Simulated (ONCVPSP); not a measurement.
**Mo: generating and testing an ONCV potential**

Aim: build the potential from the settings below, then test how well it stands in for the atom: other configurations, scattering, ghost states and the plane-wave cutoff that it needs.

Program: ONCVPSP 4.0.1. Reference atom: PBE, scalar-relativistic, spherical and spin-unpolarised. All values are calculated.

### Step 1. Starting point

Typed settings, in words:

```
element                 : molybdenum (Mo, Z = 42)
type                    : optimised norm-conserving Vanderbilt (ONCV)
frozen core             : [Ar] 3d10 4s2
valence charge          : 12
reference configuration : 4p6 4d5 5s0.5 (charge +0.5)
partial waves           : 5s: rc 2.40 bohr, ncon 5, nbas 8, qcut 2.4 1/bohr, 2 projectors, debl 2.2 Ha; 4p: rc 1.45 bohr, ncon 5, nbas 8, qcut 11.9 1/bohr, 2 projectors, debl 2.8 Ha; 4d: rc 2.20 bohr, ncon 4, nbas 8, qcut 8.4 1/bohr, 2 projectors, debl 3.1 Ha
local potential         : polynomial inside 1.15 bohr (lpopt 5, dvloc0 0 Ha)
core correction         : Teter function fitted to the true core (icmod 2), fcfact 0.15
```

The nodes and maxima of the atom's own shells, from an earlier all-electron run, set the scale for the radii.

All-electron outer shells of the reference configuration (PBE, scalar-relativistic, ld1.x):

```json
{"shell": "4s", "level (eV)": "-67.56", "outermost node (bohr)": "0.51", "outermost maximum (bohr)": "0.99"}
{"shell": "4p", "level (eV)": "-41.72", "outermost node (bohr)": "0.52", "outermost maximum (bohr)": "1.08"}
{"shell": "4d", "level (eV)": "-6.94", "outermost node (bohr)": "0.53", "outermost maximum (bohr)": "1.38"}
{"shell": "5s", "level (eV)": "-6.86", "outermost node (bohr)": "1.34", "outermost maximum (bohr)": "2.86"}
{"shell": "5p", "level (eV)": "-3.36", "outermost node (bohr)": "1.54", "outermost maximum (bohr)": "3.76"}
```

### Step 2. The generation run

File Mo.dat:

```
# ATOM AND REFERENCE CONFIGURATION
# atsym  z   nc   nv     iexc    psfile
  Mo 42.00    7    3        4      upf
#
#   n    l    f
    1    0    2.00
    2    0    2.00
    2    1    6.00
    3    0    2.00
    3    1    6.00
    3    2   10.00
    4    0    2.00
    4    1    6.00
    4    2    5.00
    5    0    0.50
#
# PSEUDOPOTENTIAL AND OPTIMIZATION
# lmax
    2
#
#   l,   rc,      ep,       ncon, nbas, qcut
    0    2.40    0.00    5    8    2.40
    1    1.45    0.00    5    8   11.90
    2    2.20    0.00    4    8    8.40
#
# LOCAL POTENTIAL
# lloc, lpopt,  rc(5),   dvloc0
    4    5    1.15    0.00
#
# VANDERBILT-KLEINMAN-BYLANDER PROJECTORs
# l, nproj, debl
    0    2    2.20
    1    2    2.80
    2    2    3.10
#
# MODEL CORE CHARGE
# icmod, fcfact, rcfact
    2    0.15    1.05
#
# LOG DERIVATIVE ANALYSIS
# epsh1, epsh2, depsh
   -3.00    5.00    0.02
#
# OUTPUT GRID
# rlmax, drl
    6.00    0.01
#
# TEST CONFIGURATIONS
# ncnf
    4
# nvcnf
#   n    l    f
    3
    4    1    6.00
    4    2    5.00
    5    0    1.00
#
    3
    4    1    6.00
    4    2    5.00
    5    0    0.00
#
    3
    4    1    6.00
    4    2    4.00
    5    0    0.00
#
    3
    4    1    6.00
    4    2    5.50
    5    0    0.50
#
```

Command:

```sh
$ oncvpsp.x < Mo.dat > Mo.out
```

What the program wrote to Mo.out (without the consistency checks and plot data):

```text
ONCVPSP  (Optimized Norm-Conservinng Vanderbilt PSeudopotential)
scalar-relativistic version 4.0.1

#   n    l    f        energy (Ha)
    1    0    2.00    -7.2858846E+02
    2    0    2.00    -1.0300082E+02
    2    1    6.00    -9.2091433E+01
    3    0    2.00    -1.7629035E+01
    3    1    6.00    -1.4053730E+01
    3    2   10.00    -8.2374419E+00
    4    0    2.00    -2.4829262E+00
    4    1    6.00    -1.5332737E+00
    4    2    5.00    -2.5501703E-01
    5    0    0.50    -2.5206680E-01

Reference configufation results
  iterations    24
  all-electron total energy (Ha)   -4.04851913D+03

Begin loop to  construct optimized pseudo wave functions
and semi-local pseudopoentials for all angular momenta

   Wellstate for l =  0  n =  7
     eigenvalue =   1.9479
     asymptotic potential =   2.4479
     half-point radius =  4.4157

Calculating optimized projector #   1

 for l=   0

    Fraction of norm inside rc  0.196300
    Optimizing pswf for qcut=   2.41 a_B^-1,  ecut=   2.89 Ha
    Residual kinetic energy error=  6.67D-03 Ha

    Energy error per electron        Cutoff
         Ha          eV             Ha
         0.01000     0.27211        1.83
         0.00100     0.02721       22.86
         0.00010     0.00272       28.61
         0.00001     0.00027       32.32

Calculating optimized projector #   2

 for l=   0

    Fraction of norm inside rc  0.137328
    Optimizing pswf for qcut=   2.41 a_B^-1,  ecut=   2.89 Ha
    Residual kinetic energy error=  2.34D-01 Ha

    Energy error per electron        Cutoff
         Ha          eV             Ha
         0.01000     0.27211       29.77
         0.00100     0.02721       37.59
         0.00010     0.00272       42.23
         0.00001     0.00027       50.26

   Wellstate for l =  1  n =  6
     eigenvalue =   1.2667
     asymptotic potential =   1.7667
     half-point radius =  3.8884

Calculating optimized projector #   1

 for l=   1

    Fraction of norm inside rc  0.721615
    Optimizing pswf for qcut=  11.90 a_B^-1,  ecut=  70.78 Ha
    Residual kinetic energy error=  7.12D-08 Ha

    Energy error per electron        Cutoff
         Ha          eV             Ha
         0.01000     0.27211       31.49
         0.00100     0.02721       42.58
         0.00010     0.00272       51.37
         0.00001     0.00027       58.66

Calculating optimized projector #   2

 for l=   1

    Fraction of norm inside rc  0.054677
    Optimizing pswf for qcut=  11.90 a_B^-1,  ecut=  70.78 Ha
    Residual kinetic energy error=  7.06D-08 Ha

    Energy error per electron        Cutoff
         Ha          eV             Ha
         0.01000     0.27211       22.73
         0.00100     0.02721       35.17
         0.00010     0.00272       44.36
         0.00001     0.00027       51.38

   Wellstate for l =  2  n =  7
     eigenvalue =   2.8450
     asymptotic potential =   3.3450
     half-point radius =  4.3665

Calculating optimized projector #   1

 for l=   2

    Fraction of norm inside rc  0.690837
    Optimizing pswf for qcut=   8.40 a_B^-1,  ecut=  35.25 Ha
    Residual kinetic energy error=  2.58D-09 Ha

    Energy error per electron        Cutoff
         Ha          eV             Ha
         0.01000     0.27211       13.94
         0.00100     0.02721       18.65
         0.00010     0.00272       22.67
         0.00001     0.00027       26.13

Calculating optimized projector #   2

 for l=   2

    Fraction of norm inside rc  0.149510
    Optimizing pswf for qcut=   8.40 a_B^-1,  ecut=  35.25 Ha
    Residual kinetic energy error=  2.06D-08 Ha

    Energy error per electron        Cutoff
         Ha          eV             Ha
         0.01000     0.27211       15.95
         0.00100     0.02721       20.95
         0.00010     0.00272       25.26
         0.00001     0.00027       28.63

Construct Vanderbilt / Kleinmman-Bylander projectors

B matrix Hermiticity error, ll=   0
   1   2   -9.2326E-05

  Orthonormal projector coefficients  1.6244E+01  2.6285E+00

B matrix Hermiticity error, ll=   1
   1   2   -2.8873E-04

  Orthonormal projector coefficients  9.9380E+00  5.9491E-01

B matrix Hermiticity error, ll=   2
   1   2    1.5577E-04

  Orthonormal projector coefficients  6.1633E+00  1.1983E+00

Model core correction analysis
  based on d2Exc/dn_idn_j

d2excae - all-electron derivatives

   -2.821916D-02   -1.694997D-02   -2.716541D-03
   -1.695003D-02   -1.872328D-02   -1.280474D-02
   -2.715426D-03   -1.280287D-02   -3.205952D-02

d2excps - pseudofunction derivatives with no core correction

   -3.602068D-02   -2.013043D-02   -2.839712D-03
   -2.013080D-02   -2.040878D-02   -1.342663D-02
   -2.838541D-03   -1.342449D-02   -3.229727D-02

rms 2nd derivative error    3.069515E-03

amplitude prefactor, scale prefactor
    0.8592    2.0223

d2excps - pseudofunction derivatives with core correction

   -3.044451D-02   -1.777381D-02   -2.717847D-03
   -1.777387D-02   -1.911897D-02   -1.327782D-02
   -2.716702D-03   -1.327569D-02   -3.217875D-02

rms 2nd derivative error    8.773529E-04

Pseudoatom total energy  -46.738564

Diagnostic tests using Vanderbilt-Kleinman-Bylander pseudopotentials
  1 or more projectors used as specified by nproj input data

   l    rcore       rmatch      e in        delta e   norm test  slope test

   0   2.4032411   2.4762087  -0.2520668   0.0000001   1.0000214   1.0000166
   0   2.4032411   2.4762087   1.9479332   0.0000010   1.0002416   1.0002416

   1   1.4540086   1.4981554  -1.5332737  -0.0000102   1.0001177   1.0001405
   1   1.4540086   1.4981554   1.2667263   0.0000265   1.0003701   1.0003701

   2   2.2101697   2.2772752  -0.2550170   0.0000011   1.0000368   1.0000479
   2   2.2101697   2.2772752   2.8449830   0.0000421   1.0001318   1.0001318

 Testing for bound ghosts
   n   l    E NL Schr. Eq   E Basis Diag.   E Cutoff

       0                       -1.752105     44.95  WARNING - GHOST(-)
   1   0       -0.252067       -0.245376     44.95

   2   1       -1.533284       -1.533084    143.19

   3   2       -0.255016       -0.253819     70.53

 Testing for highly-localized positive-energy ghosts
       l    <radius>/rc     E Basis Diag.   E Cutoff

       0        0.913804        3.192240     44.95  WARNING - GHOST(+)

Test configuration 0

   n   l     f        eae           eps        diff
   1   0  2.0000 -728.58846405
   2   0  2.0000 -103.00082049
   2   1  6.0000  -92.09143347
   3   0  2.0000  -17.62903498
   3   1  6.0000  -14.05373026
   3   2 10.0000   -8.23744190
   4   0  2.0000   -2.48292620
   4   1  6.0000   -1.53327375   -1.53328398   -1.02D-05
   4   2  5.0000   -0.25501703   -0.25501589    1.13D-06
   5   0  0.5000   -0.25206680   -0.25206674    6.52D-08

    Total energies and differences
      AE_ref= -4.04851913D+03  AE_tst= -4.04851913D+03  dif=  0.00D+00
      PS_ref= -4.67385642D+01  PS_tst= -4.67385642D+01  dif=  1.14D-13
      PSP excitation error= -1.14D-13

Test configuration 1

   n   l     f        eae           eps        diff
   1   0  2.0000 -728.47039780
   2   0  2.0000 -102.88456092
   2   1  6.0000  -91.97505839
   3   0  2.0000  -17.51227143
   3   1  6.0000  -13.93697492
   3   2 10.0000   -8.12082945
   4   0  2.0000   -2.36471407
   4   1  6.0000   -1.41432009   -1.41518313   -8.63D-04
   4   2  5.0000   -0.13792070   -0.13812138   -2.01D-04
   5   0  1.0000   -0.15018184   -0.14998653    1.95D-04

    Total energies and differences
      AE_ref= -4.04851913D+03  AE_tst= -4.04861934D+03  dif= -1.00D-01
      PS_ref= -4.67385642D+01  PS_tst= -4.68387462D+01  dif= -1.00D-01
      PSP excitation error= -2.96D-05

Test configuration 2

   n   l     f        eae           eps        diff
   1   0  2.0000 -728.71926635
   2   0  2.0000 -103.12951684
   2   1  6.0000  -92.22026278
   3   0  2.0000  -17.75824307
   3   1  6.0000  -14.18292710
   3   2 10.0000   -8.36647840
   4   0  2.0000   -2.61340332
   4   1  6.0000   -1.66434364   -1.66329721    1.05D-03
   4   2  5.0000   -0.38270971   -0.38244203    2.68D-04

    Total energies and differences
      AE_ref= -4.04851913D+03  AE_tst= -4.04836612D+03  dif=  1.53D-01
      PS_ref= -4.67385642D+01  PS_tst= -4.65854664D+01  dif=  1.53D-01
      PSP excitation error= -9.30D-05

Test configuration 3

   n   l     f        eae           eps        diff
   1   0  2.0000 -729.15509199
   2   0  2.0000 -103.56975447
   2   1  6.0000  -92.66017218
   3   0  2.0000  -18.19629598
   3   1  6.0000  -14.62097519
   3   2 10.0000   -8.80496008
   4   0  2.0000   -3.04115194
   4   1  6.0000   -2.08554804   -2.08512824    4.20D-04
   4   2  4.0000   -0.76537044   -0.76521065    1.60D-04

    Total energies and differences
      AE_ref= -4.04851913D+03  AE_tst= -4.04779792D+03  dif=  7.21D-01
      PS_ref= -4.67385642D+01  PS_tst= -4.60175432D+01  dif=  7.21D-01
      PSP excitation error=  1.86D-04

Test configuration 4

   n   l     f        eae           eps        diff
   1   0  2.0000 -728.42831311
   2   0  2.0000 -102.83945102
   2   1  6.0000  -91.93016904
   3   0  2.0000  -17.46765962
   3   1  6.0000  -13.89234872
   3   2 10.0000   -8.07598366
   4   0  2.0000   -2.32228144
   4   1  6.0000   -1.37397108   -1.37375264    2.18D-04
   4   2  5.5000   -0.10903461   -0.10901277    2.18D-05
   5   0  0.5000   -0.13759506   -0.13775150   -1.56D-04

    Total energies and differences
      AE_ref= -4.04851913D+03  AE_tst= -4.04860905D+03  dif= -8.99D-02
      PS_ref= -4.67385642D+01  PS_tst= -4.68284681D+01  dif= -8.99D-02
      PSP excitation error= -2.12D-05
```

Wall time 4.8 s (1 thread, shared host).

All-electron and pseudo partial waves u(r) = r·R(r), from the program's wave files:

```csv
r (bohr),4d AE,4d PS,5s AE,5s PS
0.120,-0.1708,0.0034,-0.1052,0.0174
0.240,-0.3418,0.0254,0.1186,0.0313
0.360,-0.2800,0.0787,0.1615,0.0411
0.480,-0.0876,0.1656,0.0263,0.0502
0.600,0.1339,0.2783,-0.1342,0.0636
0.720,0.3333,0.4022,-0.2426,0.0853
0.840,0.4924,0.5205,-0.2823,0.1149
0.960,0.6081,0.6197,-0.2629,0.1482
1.080,0.6843,0.6917,-0.2014,0.1796
1.200,0.7280,0.7352,-0.1152,0.2055
1.320,0.7469,0.7535,-0.0178,0.2267
1.440,0.7475,0.7525,0.0813,0.2482
1.560,0.7352,0.7381,0.1757,0.2758
1.680,0.7142,0.7155,0.2620,0.3131
1.800,0.6875,0.6879,0.3383,0.3596
1.920,0.6573,0.6574,0.4040,0.4106
2.040,0.6254,0.6253,0.4590,0.4604
2.160,0.5927,0.5926,0.5040,0.5042
2.280,0.5600,0.5600,0.5397,0.5397
2.400,0.5279,0.5279,0.5669,0.5669
2.520,0.4967,0.4967,0.5866,0.5866
2.640,0.4666,0.4666,0.5995,0.5995
2.760,0.4378,0.4378,0.6066,0.6066
2.880,0.4103,0.4103,0.6086,0.6086
3.000,0.3842,0.3841,0.6062,0.6061
3.120,0.3594,0.3594,0.6000,0.6000
```

Densities times 4π (e/bohr³); a dash where the program caps the true core:

```csv
r (bohr),pseudo valence,true core,model core
0.120,0.02314,–,7.599
0.360,0.9627,–,6.65
0.600,5.373,–,5.074
0.840,8.831,7.868,3.351
1.080,7.443,2.462,1.89
1.320,4.57,0.9404,0.8917
1.560,2.486,0.3413,0.3396
1.800,1.328,0.117,0.0977
2.040,0.7335,0.03882,0.01846
2.280,0.4262,0.01264,0.001448
2.520,0.2602,0.004077,1.359e-05
2.760,0.1655,0.00131,0.0001634
3.000,0.1086,0.0004201,6.657e-05
```

### Step 3. The configuration tests of the same run

Energies count from the reference configuration 4p6 4d5 5s0.5; the error is all-electron less pseudo.

| valence configuration | charge | ΔE all-electron (eV) | error AE − PS (meV) |
| --- | --- | --- | --- |
| 4p6 4d5 5s1 | 0 | -2.727 | -0.8 |
| 4p6 4d5 5s0 | +1 | 4.163 | -2.5 |
| 4p6 4d4 5s0 | +2 | 19.625 | +5.1 |
| 4p6 4d5.5 5s0.5 | 0 | -2.447 | -0.6 |

### Step 4. Scattering by logarithmic derivatives

Taken from the files of the generation run. The phase is arctan(r·R′/R) of the radial function R, unwrapped, with energies in Ha. A pole is an energy at which the radial function vanishes at the test radius. The pseudo phase is shifted by a multiple of π to meet the all-electron one at the reference energy. Levels narrower than the energy grid can be missing from the poles. The last column is the largest difference on the grid between −0.5 and +0.5 Ha.

| channel | radius (bohr) | reference (Ha) | poles AE | poles PS | window around the reference with phases within 0.05 rad (Ha) | largest difference near zero (rad) |
| --- | --- | --- | --- | --- | --- | --- |
| s | 2.43 | -0.25 | -2.45, 1.71 | -1.74, 1.71, 3.17 | -1.6 to 2.7 | 0.002 |
| p | 1.47 | -1.53 | 0.23 | 0.23 | the whole range | 0.000 |
| d | 2.24 | -0.26 | 0.25, 4.55 | 0.25, 4.55 | the whole range | 0.000 |

Phases (rad) along the scan:

```csv
E (Ha),s AE,s PS,d AE,d PS
-2.98,1.300,1.336,1.334,1.334
-2.54,0.116,1.302,1.305,1.305
-2.10,-1.809,1.238,1.264,1.264
-1.66,-1.898,-1.809,1.196,1.196
-1.22,-2.021,-2.015,1.057,1.057
-0.78,-2.292,-2.293,0.604,0.604
-0.34,-3.128,-3.128,-0.934,-0.934
0.10,-4.117,-4.119,-1.492,-1.492
0.54,-4.452,-4.454,-1.692,-1.692
0.98,-4.591,-4.593,-1.875,-1.875
1.42,-4.672,-4.673,-2.237,-2.237
1.86,-4.732,-4.732,-3.365,-3.364
2.30,-4.788,-4.790,-4.202,-4.202
2.74,-4.855,-4.904,-4.449,-4.449
3.18,-4.961,-7.861,-4.559,-4.558
3.62,-5.219,-7.998,-4.624,-4.624
4.06,-6.341,-8.100,-4.670,-4.670
4.50,-7.374,-8.272,-4.709,-4.708
4.94,-7.609,-8.714,-4.744,-4.744
```

### Step 5. Convergence and ghost test

Read off the output, the cutoffs (Ha) at which the residual kinetic energy of the hardest occupied pseudo-wave falls to 1 and 0.1 mHa per electron: 43 Ha and 51 Ha.

The program's own ghost test: GHOST(-) flagged for s at -47.7 eV; GHOST(+) flagged for s at 86.9 eV.

Cutoff (Ha) at which the first wave of each channel reaches a given error (Ha per electron):

```csv
error,s,p,d
1.0e-02,1.8,31.5,13.9
3.2e-03,11.7,37.2,16.4
1.0e-03,22.9,42.6,18.6
3.2e-04,26.1,47.1,20.8
1.0e-04,28.6,51.4,22.7
3.2e-05,30.4,55.5,24.6
1.0e-05,32.3,58.7,26.1
```

### Step 6. Summary of results

| quantity | value |
| --- | --- |
| cutoffs for 1 and 0.1 mHa per electron, occupied waves | 43 Ha and 51 Ha |
| bound ghosts | s at -47.68 eV |
| GHOST(+) flags | s at 87 eV |
| largest test error (AE − PS) | +5.1 meV, for 4p6 4d4 5s0 |
| largest phase difference near zero energy, channels read | 0.002 rad |
| rms error of d²Exc/dn², without and with the model core | 3.07 and 0.88 mHa |

What this shows: A bound ghost (s) makes it unfit for use: electrons can fall into a state that the atom doesn't have. By total energies transferability is good: the largest error is 5.1 meV on 19.6 eV, for 4p6 4d4 5s0. Atomic tests can pass in spite of a ghost, since they solve only for the levels asked. It counts as hard, with 43 Ha needed at the looser tolerance. At the looser tolerance the 4p wave is the slowest; 5s needs 23 Ha. Near zero energy the phases of the channels with partial waves agree within 0.002 rad. The program also flags highly localised states, GHOST(+) (s). These are tests on the free atom; a crystal test is still owed.
